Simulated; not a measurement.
# ClFGaH5O: a reaction over two bond lengths, part 2 of 2

How does the energy of ClFGaH₅O change over two coordinates at once? A grid of runs gives the map.

RKS PBE-D4/def2-SVP. The steps go on from the part before.

## 5. Point (0.819 Å, 0.962 Å)

The input, input.yaml:

```yaml
crystal:
  periodic: [false, false, false]
  atoms:
    - { symbol: Ga, position_ang: [-1.077227, -0.285777, -0.595798] }
    - { symbol: Cl, position_ang: [0.424999, -2.013169, 0.157641] }
    - { symbol: H, position_ang: [-0.880117, -0.250363, -2.149319] }
    - { symbol: H, position_ang: [-2.367076, -0.373334, 0.296403] }
    - { symbol: H, position_ang: [0.994975, 0.699342, 0.364434] }
    - { symbol: O, position_ang: [0.11665, 1.061145, 0.212488] }
    - { symbol: H, position_ang: [1.424371, -0.763803, 0.388244] }
    - { symbol: F, position_ang: [1.717966, 0.325677, 0.456192] }
    - { symbol: H, position_ang: [-0.354539, 1.600286, 0.869616] }
basis:
  gaussian: { orbitals: def2-SVP }
hamiltonian:
  xc: pbe
  dispersion: d4
output:
  forces: true
relax:
  f_tol: 0.02
  max_steps: 50
  escape_saddle: false
  constraints: [{ distance: [4, 7] }, { distance: [4, 5] }]
scf:
  lower_state_search: "off"
```

Launch:

```bash
$ dft run input.yaml --threads 1 --pin off --max-ram 2560MiB --backend cpu --events-out ev --progress --plain --runs-dir out
```

Standard output:

```text
Warning: RAYON_NUM_THREADS=1 ignored (pool sized by the plan → 1); use --threads N
The last accepted step is kept in <dir> (removed where the run ends without a failure and the disk answers)
Engine: dft, x86_64-unknown-linux-gnu
Functional definition: PBE
  parameter kappa = 0.804
  parameter beta = 0.06672455060314922
  exchange = pbe_x(kappa = kappa, mu = beta*pi^2/3)
  correlation = pbe_c(beta = beta)
these checks for a lower state are left out or cut short: stability, starts, cluster_reference, orbital_swaps, neighbouring_geometries, increment
1131 factors; their error is unknown
mean field evaluation 1: about -69703.0083 eV, gradient 7.1e1 eV
mean field evaluation 2: about -69641.3551 eV, gradient 1.8e2 eV
mean field evaluation 4: about -69710.6084 eV, gradient 1.4e1 eV
mean field evaluation 8: about -69710.8989 eV, gradient 1.9e-1 eV
mean field evaluation 16: about -69710.8481 eV, gradient 2.0e-4 eV
mean field -69710.84806856 eV, -2561.8264148095 hartree, gradient 7.9e-6 eV, S^2 0.000000; 0 other end points of the search recorded, 0 dependent functions left out
the calculation of the forces begins
reference -69710.84810620 eV, -2561.8264161930 hartree; 35, 35 occupied and 68, 68 virtual orbitals, 1131 factors
relax step   1: F+E_penalty+E_count = -69711.02869514 eV  Δ(F+E_penalty+E_count) = +0.000e0 eV  max|allowed force component| = 2.947e-1 eV/Å  Δτ_max = 0.0000 Å  (16 SCF iters, accepted)
  distance H 4 - F 7 held at 0.819000 Å   reaction = -2.6487e1 eV/Å
  distance H 4 - O 5 held at 0.962000 Å   reaction = -1.6932e1 eV/Å
these checks for a lower state are left out or cut short: stability, starts, cluster_reference, orbital_swaps, neighbouring_geometries, increment
1131 factors; their error is unknown
mean field -69710.85613154 eV, -2561.8267111185 hartree, gradient 1.2e-6 eV, S^2 0.000000; 0 other end points of the search recorded, 0 dependent functions left out
the calculation of the forces begins
reference -69710.85616917 eV, -2561.8267125016 hartree; 35, 35 occupied and 68, 68 virtual orbitals, 1131 factors
relax step   2: F+E_penalty+E_count = -69711.03673198 eV  Δ(F+E_penalty+E_count) = -8.037e-3 eV  max|allowed force component| = 2.784e-1 eV/Å  Δτ_max = 0.0175 Å  (19 SCF iters, accepted)
  distance H 4 - F 7 held at 0.819000 Å   reaction = -2.6385e1 eV/Å
  distance H 4 - O 5 held at 0.962000 Å   reaction = -1.6976e1 eV/Å
these checks for a lower state are left out or cut short: stability, starts, cluster_reference, orbital_swaps, neighbouring_geometries, increment
1131 factors; their error is unknown
mean field evaluation 32: about -69710.8756 eV, gradient 8.6e-7 eV
mean field -69710.87561404 eV, -2561.8274270873 hartree, gradient 8.7e-7 eV, S^2 0.000000; 0 other end points of the search recorded, 0 dependent functions left out
the calculation of the forces begins
reference -69710.87565167 eV, -2561.8274284701 hartree; 35, 35 occupied and 68, 68 virtual orbitals, 1131 factors
relax step   3: F+E_penalty+E_count = -69711.05592582 eV  Δ(F+E_penalty+E_count) = -1.919e-2 eV  max|allowed force component| = 3.290e-1 eV/Å  Δτ_max = 0.0766 Å  (19 SCF iters, accepted)
  distance H 4 - F 7 held at 0.819000 Å   reaction = -2.5916e1 eV/Å
  distance H 4 - O 5 held at 0.962000 Å   reaction = -1.7300e1 eV/Å
these checks for a lower state are left out or cut short: stability, starts, cluster_reference, orbital_swaps, neighbouring_geometries, increment
1131 factors; their error is unknown
mean field -69710.87873566 eV, -2561.8275418050 hartree, gradient 1.5e-6 eV, S^2 0.000000; 0 other end points of the search recorded, 0 dependent functions left out
the calculation of the forces begins
reference -69710.87877331 eV, -2561.8275431883 hartree; 35, 35 occupied and 68, 68 virtual orbitals, 1131 factors
relax step   4: F+E_penalty+E_count = -69711.05911839 eV  Δ(F+E_penalty+E_count) = -3.193e-3 eV  max|allowed force component| = 1.798e-1 eV/Å  Δτ_max = 0.0131 Å  (20 SCF iters, accepted)
  distance H 4 - F 7 held at 0.819000 Å   reaction = -2.5794e1 eV/Å
  distance H 4 - O 5 held at 0.962000 Å   reaction = -1.7339e1 eV/Å
these checks for a lower state are left out or cut short: stability, starts, cluster_reference, orbital_swaps, neighbouring_geometries, increment
1131 factors; their error is unknown
mean field -69710.87972195 eV, -2561.8275780503 hartree, gradient 1.4e-6 eV, S^2 0.000000; 0 other end points of the search recorded, 0 dependent functions left out
the calculation of the forces begins
reference -69710.87975959 eV, -2561.8275794336 hartree; 35, 35 occupied and 68, 68 virtual orbitals, 1131 factors
relax step   5: F+E_penalty+E_count = -69711.06003973 eV  Δ(F+E_penalty+E_count) = -9.213e-4 eV  max|allowed force component| = 7.875e-2 eV/Å  Δτ_max = 0.0313 Å  (19 SCF iters, accepted)
  distance H 4 - F 7 held at 0.819000 Å   reaction = -2.5722e1 eV/Å
  distance H 4 - O 5 held at 0.962000 Å   reaction = -1.7318e1 eV/Å
these checks for a lower state are left out or cut short: stability, starts, cluster_reference, orbital_swaps, neighbouring_geometries, increment
1131 factors; their error is unknown
mean field -69710.88094368 eV, -2561.8276229482 hartree, gradient 1.4e-6 eV, S^2 0.000000; 0 other end points of the search recorded, 0 dependent functions left out
the calculation of the forces begins
reference -69710.88098134 eV, -2561.8276243321 hartree; 35, 35 occupied and 68, 68 virtual orbitals, 1131 factors
relax step   6: F+E_penalty+E_count = -69711.06136275 eV  Δ(F+E_penalty+E_count) = -1.323e-3 eV  max|allowed force component| = 3.542e-2 eV/Å  Δτ_max = 0.0183 Å  (20 SCF iters, accepted)
  distance H 4 - F 7 held at 0.819000 Å   reaction = -2.5662e1 eV/Å
  distance H 4 - O 5 held at 0.962000 Å   reaction = -1.7289e1 eV/Å
these checks for a lower state are left out or cut short: stability, starts, cluster_reference, orbital_swaps, neighbouring_geometries, increment
1131 factors; their error is unknown
mean field -69710.88095700 eV, -2561.8276234375 hartree, gradient 1.4e-6 eV, S^2 0.000000; 0 other end points of the search recorded, 0 dependent functions left out
the calculation of the forces begins
reference -69710.88099465 eV, -2561.8276248213 hartree; 35, 35 occupied and 68, 68 virtual orbitals, 1131 factors
relax step   7: F+E_penalty+E_count = -69711.06145671 eV  Δ(F+E_penalty+E_count) = -9.396e-5 eV  max|allowed force component| = 1.789e-2 eV/Å  Δτ_max = 0.0053 Å  (21 SCF iters, accepted)
  distance H 4 - F 7 held at 0.819000 Å   reaction = -2.5664e1 eV/Å
  distance H 4 - O 5 held at 0.962000 Å   reaction = -1.7280e1 eV/Å
Total energy: -69711.06149437 eV, -2561.8342580634 hartree
Atom 0 at    -1.077306    -0.252925    -0.578604 Å, force    -0.004211    -0.003485    -0.000050 eV/Å
Atom 1 at     0.465552    -2.019188     0.152493 Å, force    -0.009094    -0.017890    -0.002153 eV/Å
Atom 2 at    -0.863893    -0.236354    -2.131711 Å, force    -0.000887     0.000008     0.001674 eV/Å
Atom 3 at    -2.369916    -0.400350     0.302722 Å, force     0.003594    -0.000160    -0.003405 eV/Å
Atom 4 at     1.003897     0.690009     0.382425 Å, force    -7.006060     5.037346     0.321831 eV/Å
Atom 5 at     0.115293     1.039306     0.264866 Å, force   -15.959144     6.278547    -2.114856 eV/Å
Atom 6 at     1.379952    -0.822681     0.365405 Å, force     0.006332     0.001155     0.000917 eV/Å
Atom 7 at     1.736870     0.329133     0.439698 Å, force    22.972321   -11.300638     1.792720 eV/Å
Atom 8 at    -0.390446     1.673053     0.802607 Å, force    -0.002850     0.005117     0.003322 eV/Å
Dipole moment:    -0.084110     0.316661     0.206285 e Å
Checks for a lower state left out: stability, starts, cluster_reference, orbital_swaps, neighbouring_geometries, increment
```

Wall time 39 s (1 thread of AMD EPYC, shared host); peak memory 0.16 GiB.

Along the way:

| step | energy from step 1 (eV) | largest force component (eV/Å) |
| --- | --- | --- |
| 1 | 0.0000 | 0.2947 |
| 2 | -0.0080 | 0.2784 |
| 3 | -0.0272 | 0.3290 |
| 4 | -0.0304 | 0.1798 |
| 5 | -0.0313 | 0.0787 |
| 6 | -0.0327 | 0.0354 |
| 7 | -0.0328 | 0.0179 |

Distances of close pairs at the start and the end, largest changes first:

| bond | before (Å) | after (Å) | change (Å) |
| --- | --- | --- | --- |
| Cl2–H7 | 1.616 | 1.521 | -0.096 |
| H7–F8 | 1.130 | 1.208 | +0.078 |
| Ga1–Cl2 | 2.410 | 2.457 | +0.047 |
| Ga1–O6 | 1.973 | 1.950 | -0.023 |
| Ga1–H3 | 1.566 | 1.568 | +0.001 |
| O6–H9 | 0.972 | 0.973 | +0.001 |
| Ga1–H4 | 1.571 | 1.571 | +0.001 |
| H5–O6 | 0.962 | 0.962 | +0.000 |

That is 93 kcal/mol from the zero.

## 6. All points together

54 points were computed, and 27 have no value (skipped by design, atoms too close, or no result). Energies in kcal/mol, from a guessed transition structure relaxed with its forming and breaking bonds held:

| distance H5–O6 (bond that breaks) (Å) ↓, distance H5–F8 (bond that forms) (Å) → | 0.819 | 0.908 | 1.031 | 1.171 | 1.324 | 1.486 | 1.657 | 1.835 | 2.019 |
| --- | --- | --- | --- | --- | --- | --- | --- | --- | --- |
| 2.073 | – | – | – | – | – | – | – | – | – |
| 1.889 | – | – | 5 | 15 | 29 | – | – | – | – |
| 1.711 | 17 | 3 | 1 | 9 | 20 | 30 | 39 | – | – |
| 1.540 | 18 | 1 | −3 | 1 | 9 | 17 | 24 | – | – |
| 1.378 | 23 | 3 | −6 | −6 | −2 | 3 | 8 | 13 | – |
| 1.225 | 34 | 9 | −6 | −12 | −13 | −11 | −8 | −4 | – |
| 1.085 | 56 | 24 | 0 | −13 | −18 | −20 | −19 | – | – |
| 0.962 | 93 | 51 | 16 | −4 | −15 | −19 | −20 | – | – |
| 0.873 | 137 | 86 | 42 | 14 | −1 | −7 | −10 | – | – |

On the same grid, dipole moment (D):

| distance H5–O6 (bond that breaks) (Å) ↓, distance H5–F8 (bond that forms) (Å) → | 0.819 | 0.908 | 1.031 | 1.171 | 1.324 | 1.486 | 1.657 | 1.835 | 2.019 |
| --- | --- | --- | --- | --- | --- | --- | --- | --- | --- |
| 2.073 | – | – | – | – | – | – | – | – | – |
| 1.889 | – | – | 1.48 | 1.62 | 1.91 | – | – | – | – |
| 1.711 | 1.35 | 1.40 | 1.49 | 1.65 | 2.02 | 2.26 | 2.37 | – | – |
| 1.540 | 1.38 | 1.43 | 1.53 | 1.78 | 2.12 | 2.27 | 2.38 | – | – |
| 1.378 | 1.44 | 1.49 | 1.67 | 1.98 | 2.22 | 2.32 | 2.40 | 2.51 | – |
| 1.225 | 1.50 | 1.62 | 1.89 | 2.17 | 2.31 | 2.42 | 2.46 | 2.60 | – |
| 1.085 | 1.62 | 1.88 | 2.14 | 2.31 | 2.43 | 2.48 | 2.55 | – | – |
| 0.962 | 1.86 | 2.17 | 2.36 | 2.44 | 2.52 | 2.56 | 2.65 | – | – |
| 0.873 | 2.09 | 2.38 | 2.48 | 2.53 | 2.57 | 2.64 | 2.71 | – | – |

## 7. What came out

This closing draws on all 2 parts.

| quantity | value |
| --- | --- |
| lowest point | (1.657 Å, 0.962 Å), −20 kcal/mol |
| highest computed point (blank points may lie higher) | (0.819 Å, 0.873 Å), 157 kcal/mol above the lowest |
| dipole moment (D) | 1.35 at (0.819 Å, 1.711 Å) to 2.71 at (1.657 Å, 0.873 Å); 2.65 at the lowest point |
| time for the whole task | 39 min on 1 thread, shared host |

The lowest computed point is at (1.657 Å, 0.962 Å), −20 kcal/mol from a guessed transition structure relaxed with its forming and breaking bonds held. The highest computed point, (0.819 Å, 0.873 Å), lies 157 kcal/mol above the lowest. The orbitals are restricted to closed shells, so where a bond is pulled apart the energies can lie electronvolts too high.
